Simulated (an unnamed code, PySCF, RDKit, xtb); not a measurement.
# WH2SO3: ranking a sample of isomers, part 2 of 2

A sample of isomers of WH2SO3 is drawn. Aim: find which of them has the lowest free energy at 298.15 K, then its properties. The sample is small against all isomers, and the most stable one of this formula need not be in it. One structure proposed beforehand is put among the starts (marked given), to see whether the search confirms or beats it.

xtb, the unnamed code and PySCF; isolated molecules.

### 12 The ranking

Energies in kcal/mol from c373; G adds the thermal terms to the CCSD(T)/def2-SVP + MP2/def2-TZVPP - MP2/def2-SVP energy. The columns left of the relaxed level are at the tight-binding geometries.

```tsv
label	SMILES	spin	GFN2-xTB	r2SCAN-D4/def2-SVP	PBE0-D3(BJ)/def2-SVP	HF/def2-SVP	MP2/def2-SVP	CCSD(T)/def2-SVP + MP2/def2-TZVPP - MP2/def2-SVP	G	share at equilibrium	T1
c373	[O]=[W]([OH])([OH])=[S]	singlet	0.0	0.0	0.0	0.0	0.0	0.0	0.0	91.7 %	0.022
c732	[O][W]([O])([OH])[SH] ‡	singlet	9.5	6.1	4.6	8.3	0.2	3.0	1.4	8.3 %	0.023
c602	[O][WH]1([OH])[O][S]1 ‡	singlet	-18.4	66.9	53.4	61.4	60.0	48.4	47.8	< 0.1 %	0.025
```

‡ marks the bonded skeleton alone, with all bonds drawn single: no Lewis structure was assigned that passes a check against the bond lengths.

Lowest found: c373, `[O]=[W]([OH])([OH])=[S]`, a singlet of point group C1. Bond lengths: O1–W5 1.698 Å, O2–W5 1.875 Å, O3–W5 1.877 Å, S4–W5 2.141 Å, O2–H6 0.964 Å, O3–H7 0.964 Å. Angles: O1–W5–O2 108.3°, O1–W5–O3 109.5°, O1–W5–S4 108.5°, O2–W5–O3 111.5°, O2–W5–S4 109.7°, O3–W5–S4 109.3°, W5–O2–H6 128.1°, W5–O3–H7 127.5°.

```xyz
7

O    -1.3503   -1.3486    0.0965
O     0.9694   -0.2663    1.4560
O     0.4592    0.2338   -1.5618
S    -1.4974    1.7327    0.6022
W    -0.3254    0.0047    0.1278
H     1.2237    0.3292    2.1699
H     0.3636   -0.3336   -2.3352
```

### 13 Density, orbitals and dipole (PBE0/def2-TZVPD)

input.yaml reads:

```yaml
crystal:
  periodic: [false, false, false]
  atoms:
    - symbol: O
      position_ang: [-1.350263, -1.348587, 0.096483]
    - symbol: O
      position_ang: [0.969446, -0.266341, 1.455974]
    - symbol: O
      position_ang: [0.459239, 0.233802, -1.561833]
    - symbol: S
      position_ang: [-1.497425, 1.732689, 0.602193]
    - symbol: W
      position_ang: [-0.325441, 0.004715, 0.127794]
    - symbol: H
      position_ang: [1.223707, 0.329232, 2.169925]
    - symbol: H
      position_ang: [0.363647, -0.333583, -2.335188]
basis:
  gaussian: {orbitals: def2-TZVPD}
hamiltonian: {xc: pbe0}
output: {forces: true, orbitals: {seedname: orbitals}}
```

Started as:

```console
$ dft run input.yaml --threads 2 --pin off --max-ram 4350MiB --events-out events.jsonl --progress --plain --runs-dir runs
```

Standard output, cut to the lines that bear on the results:

```text
Warning: RAYON_NUM_THREADS=2 ignored (pool sized by the plan → 2); use --threads N
Functional definition: PBE0
  name "PBE0"
[...]
1385 factors; their error is unknown
[...]
mean field -18832.80955585 eV, -692.0929858405 hartree, gradient 6.6e-5 eV, S^2 0.000000; 0 other end points of the search recorded, 0 dependent functions left out
[...]
reference -18832.80960850 eV, -692.0929877756 hartree; 28, 28 occupied and 199, 199 virtual orbitals, 1385 factors
Total energy: -18832.80960850 eV, -692.0929877756 hartree
Atom 0 at    -1.350263    -1.348587     0.096483 Å, force     0.088088     0.011533     0.011592 eV/Å
Atom 1 at     0.969446    -0.266341     1.455974 Å, force     0.091756     0.000422     0.072541 eV/Å
Atom 2 at     0.459239     0.233802    -1.561833 Å, force     0.043950    -0.050436    -0.089346 eV/Å
Atom 3 at    -1.497425     1.732689     0.602193 Å, force     0.107499    -0.109520    -0.051563 eV/Å
Atom 4 at    -0.325441     0.004715     0.127794 Å, force    -0.204003     0.143833     0.038335 eV/Å
Atom 5 at     1.223707     0.329232     2.169925 Å, force    -0.109392    -0.067532    -0.195968 eV/Å
Atom 6 at     0.363647    -0.333583    -2.335188 Å, force    -0.017898     0.071701     0.214409 eV/Å
Dipole moment:     0.557674    -0.018284    -0.133142 e Å
```

Run time: 18 s. Hardware: 2 threads of Intel Xeon at 2.50GHz (Skylake/Cascade Lake), shared host; peak memory 0.67 GiB.

### 14 Frequencies after a tight-binding relaxation (GFN2-xTB)

start.xyz reads:

```xyz
7
c373
O     -1.350263    -1.348587     0.096483
O      0.969446    -0.266341     1.455974
O      0.459239     0.233802    -1.561833
S     -1.497425     1.732689     0.602193
W     -0.325441     0.004715     0.127794
H      1.223707     0.329232     2.169925
H      0.363647    -0.333583    -2.335188
```

Started as:

```console
$ xtb start.xyz --gfn 2 --ohess tight
```

Standard output, cut to the lines that bear on the results:

```text
* xtb version 6.7.1
[...]
          :  # basis functions                  34          :
[...]
          :  # electrons                        32          :
[...]
          :  Hamiltonian                  GFN2-xTB          :
[...]
          :  net charge                          0          :
          :  unpaired electrons                  0          :
[...]
   *** convergence criteria satisfied after 25 iterations ***
[...]
   *** GEOMETRY OPTIMIZATION CONVERGED AFTER 28 ITERATIONS ***
[...]
   *** convergence criteria satisfied after 4 iterations ***
[...]
         ::                     SUMMARY                     ::
         :::::::::::::::::::::::::::::::::::::::::::::::::::::
         :: total energy             -18.993608899004 Eh    ::
         :: gradient norm              0.000149763198 Eh/a0 ::
         :: HOMO-LUMO gap              3.188049502585 eV    ::
         ::.................................................::
         :: SCC energy               -19.075395158507 Eh    ::
         :: -> isotropic ES           -0.014432803187 Eh    ::
         :: -> anisotropic ES          0.001276657289 Eh    ::
         :: -> anisotropic XC         -0.000118187999 Eh    ::
         :: -> dispersion             -0.005119210448 Eh    ::
         :: repulsion energy           0.081786259504 Eh    ::
         :: add. restraining           0.000000000000 Eh    ::
         :: total charge               0.000000000000 e     ::
         :::::::::::::::::::::::::::::::::::::::::::::::::::::
[...]
        16        2.0000           -0.3682369             -10.0202 (HOMO)
        17                         -0.2510779              -6.8322 (LUMO)
[...]
     #   Z          covCN         q      C6AA      α(0)
     1   8 O        0.830    -0.531    24.495     6.635
     2   8 O        1.632    -0.474    22.353     6.382
     3   8 O        1.632    -0.474    22.352     6.382
     4  16 S        0.947    -0.412   157.207    21.207
     5  74 W        3.432     1.190   377.879    42.874
     6   1 H        0.805     0.351     0.587     1.203
     7   1 H        0.805     0.351     0.587     1.203
[...]
          | TOTAL ENERGY              -18.993608899072 Eh   |
          | TOTAL ENTHALPY            -18.958101389392 Eh   |
          | TOTAL FREE ENERGY         -19.000869893395 Eh   |
          | GRADIENT NORM               0.000149748170 Eh/α |
[...]
```

### 15 Electronic excitations (TD-CAM-B3LYP/def2-SVPD)

An in-house driver calls PySCF's response routines at TD-CAM-B3LYP/def2-SVPD; it has no typed input.

Standard output:

```text
coarse grid: 35736 points
cycle   1  E = -691.5605033492  dE = -1.237e+01  |g| = 1.431e+00  |ddm| = 7.560e+00
cycle   2  E = -689.7206046847  dE =  1.840e+00  |g| = 3.402e+00  |ddm| = 3.562e+00
cycle   3  E = -691.8754168002  dE = -2.155e+00  |g| = 6.183e-01  |ddm| = 2.599e+00
cycle   4  E = -691.9429038121  dE = -6.749e-02  |g| = 2.207e-01  |ddm| = 5.874e-01
cycle   5  E = -691.9513250765  dE = -8.421e-03  |g| = 5.391e-02  |ddm| = 1.896e-01
cycle   6  E = -691.9519849158  dE = -6.598e-04  |g| = 9.757e-03  |ddm| = 5.980e-02
cycle   7  E = -691.9519984006  dE = -1.348e-05  |g| = 6.774e-03  |ddm| = 1.775e-02
cycle   8  E = -691.9520118674  dE = -1.347e-05  |g| = 1.570e-03  |ddm| = 8.709e-03
cycle   9  E = -691.9520128466  dE = -9.793e-07  |g| = 4.980e-04  |ddm| = 2.699e-03
final grid: 71704 points
cycle  10  E = -691.9520141564  dE = -5.620e-08  |g| = 8.292e-04  |ddm| = 2.241e-03
cycle  11  E = -691.9520137484  dE =  4.081e-07  |g| = 1.680e-03  |ddm| = 1.973e-03
cycle  12  E = -691.9520143196  dE = -5.713e-07  |g| = 1.919e-04  |ddm| = 1.274e-03
cycle  13  E = -691.9520143281  dE = -8.435e-09  |g| = 5.625e-05  |ddm| = 1.769e-04
cycle  14  E = -691.9520143316  dE = -3.530e-09  |g| = 4.223e-05  |ddm| = 2.016e-04
cycle  15  E = -691.9520143324  dE = -8.043e-10  |g| = 1.577e-05  |ddm| = 8.771e-05
converged SCF energy = -691.9520143324

Static polarisability (au): isotropic 71.635, principal 61.613 64.649 88.642

Singlet excitations
state   eV       nm        f      main configurations
  1   3.5217    352.1   0.00069   H->L 0.94
  2   4.0901    303.1   0.00146   H->L+1 0.68, H-1->L 0.29
  3   4.4367    279.5   0.00703   H-1->L+1 0.81, H-1->L 0.14
  4   4.9010    253.0   0.04499   H-1->L 0.35, H->L+1 0.17, H-1->L+1 0.13
  5   5.2138    237.8   0.00342   H-2->L 0.53, H->L+2 0.29, H->L+3 0.08
  6   5.3120    233.4   0.01452   H-2->L 0.27, H->L+2 0.27, H->L+3 0.19
  7   5.6058    221.2   0.00227   H->L+4 0.25, H-2->L+1 0.22, H-1->L+2 0.19
  8   5.6881    218.0   0.01054   H-1->L+2 0.40, H->L+4 0.19, H-1->L+3 0.13

Triplet excitations (Tamm-Dancoff, eV): 3.2341 3.3566 3.6639
```

The roots found:

```tsv
excited state	energy (eV)	strength
1	3.522	0.0007
2	4.090	0.0015
3	4.437	0.0070
4	4.901	0.0450
5	5.214	0.0034
6	5.312	0.0145
7	5.606	0.0023
8	5.688	0.0105
```

### 16 The cation at the same geometry (PBE0/def2-TZVPD)

input.yaml: that of step 13 with these lines changed.

```diff
@@ -19,3 +19,4 @@
   gaussian: {orbitals: def2-TZVPD}
-hamiltonian: {xc: pbe0}
-output: {forces: true, orbitals: {seedname: orbitals}}
+total_charge: 1
+magnetization: {spin_polarized: true, initial_magnetization: 1}
+hamiltonian: {xc: {name: PBE0}}
```

Started as:

```console
$ dft run input.yaml --threads 2 --pin off --max-ram 4350MiB --events-out events.jsonl --progress --plain --runs-dir runs
```

Standard output:

```text
Warning: RAYON_NUM_THREADS=2 ignored (pool sized by the plan → 2); use --threads N
[... 2 set-up lines as earlier in the session ...]
  parameter a = 0.25
  parameter kappa = 0.804
  parameter beta = 0.06672455060314922
  exchange = (1 - a)*pbe_x(kappa = kappa, mu = beta*pi^2/3) + a*exact_x
  correlation = pbe_c(beta = beta)
1385 factors; their error is unknown
mean field evaluation 1: about -18796.5025 eV, gradient 8.9e1 eV
mean field evaluation 2: about -18545.8943 eV, gradient 2.4e2 eV
mean field evaluation 4: about -18815.5429 eV, gradient 4.6e1 eV
mean field evaluation 8: about -18823.1290 eV, gradient 8.5e-1 eV
mean field evaluation 16: about -18823.1974 eV, gradient 8.7e-3 eV
mean field evaluation 32: about -18823.1974 eV, gradient 3.4e-5 eV
mean field -18823.19740753 eV, -691.7397459052 hartree, gradient 2.6e-5 eV, S^2 0.767666; 2 other end points of the search recorded, 0 dependent functions left out
reference -18823.19745388 eV, -691.7397476086 hartree; 28, 27 occupied and 199, 200 virtual orbitals, 1385 factors
Total energy: -18823.19745388 eV, -691.7397476086 hartree
```

It took 46 s on 2 threads of Intel Xeon at 2.50GHz (Skylake/Cascade Lake), shared host; peak memory 0.83 GiB.

Difference from the parent: 9.61 eV.

### 17 The anion at the same geometry (PBE0/def2-TZVPD)

input.yaml: that of step 16 with these lines changed.

```diff
@@ -19,4 +19,5 @@
   gaussian: {orbitals: def2-TZVPD}
-total_charge: 1
+total_charge: -1
 magnetization: {spin_polarized: true, initial_magnetization: 1}
-hamiltonian: {xc: {name: PBE0}}
+hamiltonian: {xc: pbe0}
+scf: {lower_state_search: "off"}
```

Started as:

```console
$ dft run input.yaml --threads 2 --pin off --max-ram 4350MiB --events-out events.jsonl --progress --plain --runs-dir runs
```

Standard output, cut to the lines that bear on the results:

```text
Warning: RAYON_NUM_THREADS=2 ignored (pool sized by the plan → 2); use --threads N
[... 2 set-up lines as earlier in the session ...]
[...]
1385 factors; their error is unknown
[...]
mean field -18833.30819435 eV, -692.1113104677 hartree, gradient 2.5e-6 eV, S^2 0.754802; 0 other end points of the search recorded, 0 dependent functions left out
reference -18833.30824332 eV, -692.1113122670 hartree; 29, 28 occupied and 198, 199 virtual orbitals, 1385 factors
Total energy: -18833.30824332 eV, -692.1113122670 hartree
Checks for a lower state left out: stability, starts, cluster_reference, orbital_swaps, neighbouring_geometries, increment
```

It took 29 s on 2 threads of Intel Xeon at 2.50GHz (Skylake/Cascade Lake), shared host; peak memory 0.74 GiB.

Parent less the species with the added electron: 0.50 eV.

### 18 The triplet at the same geometry (PBE0/def2-TZVPD)

input.yaml reads:

```yaml
crystal:
  periodic: [false, false, false]
  atoms:
    - {symbol: O, position_ang: [-1.350263, -1.348587, 0.096483]}
    - {symbol: O, position_ang: [0.969446, -0.266341, 1.455974]}
    - {symbol: O, position_ang: [0.459239, 0.233802, -1.561833]}
    - {symbol: S, position_ang: [-1.497425, 1.732689, 0.602193]}
    - {symbol: W, position_ang: [-0.325441, 0.004715, 0.127794]}
    - {symbol: H, position_ang: [1.223707, 0.329232, 2.169925]}
    - {symbol: H, position_ang: [0.363647, -0.333583, -2.335188]}
basis:
  gaussian:
    orbitals: def2-TZVPD
total_charge: 0
magnetization:
  spin_polarized: true
  initial_magnetization: 2
hamiltonian:
  xc: pbe0
```

Started as:

```console
$ dft run input.yaml --threads 2 --pin off --max-ram 4350MiB --events-out events.jsonl --progress --plain --runs-dir runs
```

Standard output, cut to the lines that bear on the results:

```text
Warning: RAYON_NUM_THREADS=2 ignored (pool sized by the plan → 2); use --threads N
[... 7 set-up lines as earlier in the session ...]
1385 factors; their error is unknown
mean field evaluation 1: about -18814.8550 eV, gradient 6.7e1 eV
mean field evaluation 2: about -18691.8494 eV, gradient 1.8e2 eV
mean field evaluation 4: about -18827.8814 eV, gradient 2.2e1 eV
mean field evaluation 8: about -18829.5377 eV, gradient 3.5e-1 eV
mean field evaluation 16: about -18829.6134 eV, gradient 6.3e-2 eV
mean field evaluation 32: about -18829.6146 eV, gradient 6.0e-4 eV
mean field evaluation 64: about -18828.7611 eV, gradient 4.4e0 eV
mean field -18829.61455948 eV, -691.9755718898 hartree, gradient 8.4e-6 eV, S^2 2.010721; 6 other end points of the search recorded, 0 dependent functions left out
reference -18829.61461666 eV, -691.9755739912 hartree; 29, 27 occupied and 198, 200 virtual orbitals, 1385 factors
Total energy: -18829.61461666 eV, -691.9755739912 hartree
```

Run time: 99 s. Hardware: 2 threads of Intel Xeon at 2.50GHz (Skylake/Cascade Lake), shared host; peak memory 1.2 GiB.

It lies 3.19 eV above the singlet.

### 19 What came out

The summary covers parts 1 to 2.

```
                                                       quantity                                                                   value
                                         lowest structure found                                    [O]=[W]([OH])([OH])=[S], singlet, C1
                                                  next finalist              [O][W]([O])([OH])[SH] ‡, singlet, 1.4 kcal/mol higher in G
                      share at equilibrium, among the finalists                                                                  91.7 %
                                                         funnel  18 starts, 7 minima at GFN2-xTB, 7 screening runs, 3 relaxed, 3 ranked
harmonic wavenumbers, lowest and highest (PBE0-D3(BJ)/def2-SVP)                                                       179 and 3914 cm⁻¹
                            rotational constants, same geometry                                             0.11, 0.07439, 0.06822 cm⁻¹
                                dipole moment (PBE0/def2-TZVPD)                                                                  2.76 D
                                  HOMO energy (PBE0/def2-TZVPD)                                                                -7.61 eV
                                  LUMO energy (PBE0/def2-TZVPD)                                                                -2.30 eV
                                HOMO–LUMO gap (PBE0/def2-TZVPD)                                                                 5.31 eV
                     lowest excitation (TD-CAM-B3LYP/def2-SVPD)                                                     3.52 eV (f = 0.001)
                   strongest of the states computed, same level                                                     4.90 eV (f = 0.045)
            lowest triplet excitation, same level, Tamm-Dancoff                                                                 3.23 eV
                                     vertical ionisation energy                                                                 9.61 eV
                                     vertical electron affinity                                                                 0.50 eV
                                  vertical triplet less singlet                                                                +3.19 eV
```

`[O]=[W]([OH])([OH])=[S]` comes out lowest. Its margin of 1.4 kcal/mol is inside the likely error of CCSD(T)/def2-SVP + MP2/def2-TZVPP - MP2/def2-SVP with harmonic terms (about 1.5 kcal/mol), so the order of the first two is not settled. r2SCAN-D4/def2-SVP, PBE0-D3(BJ)/def2-SVP, HF/def2-SVP and MP2/def2-SVP already put its bonding pattern lowest among the structures in one piece; GFN2-xTB favours the singlet [O][WH]1([OH])[O][S]1 ‡. A large T1 diagnostic among the finalists warns that one reference determinant may not suffice. It concerns: the winner; the finalist [O][W]([O])([OH])[SH] ‡ (singlet); the finalist [O][WH]1([OH])[O][S]1 ‡ (singlet). Spin-orbit coupling, which matters for elements this heavy, is left out. The search is not exhaustive (a finite list of starts, one conformer a finalist), so a lower isomer can't be ruled out. Only 1 drawn pattern was tried, so whole families of isomers are missing, and the result ranks this sample alone.

‡ marks the bonded skeleton alone, with all bonds drawn single: no Lewis structure was assigned that passes a check against the bond lengths.
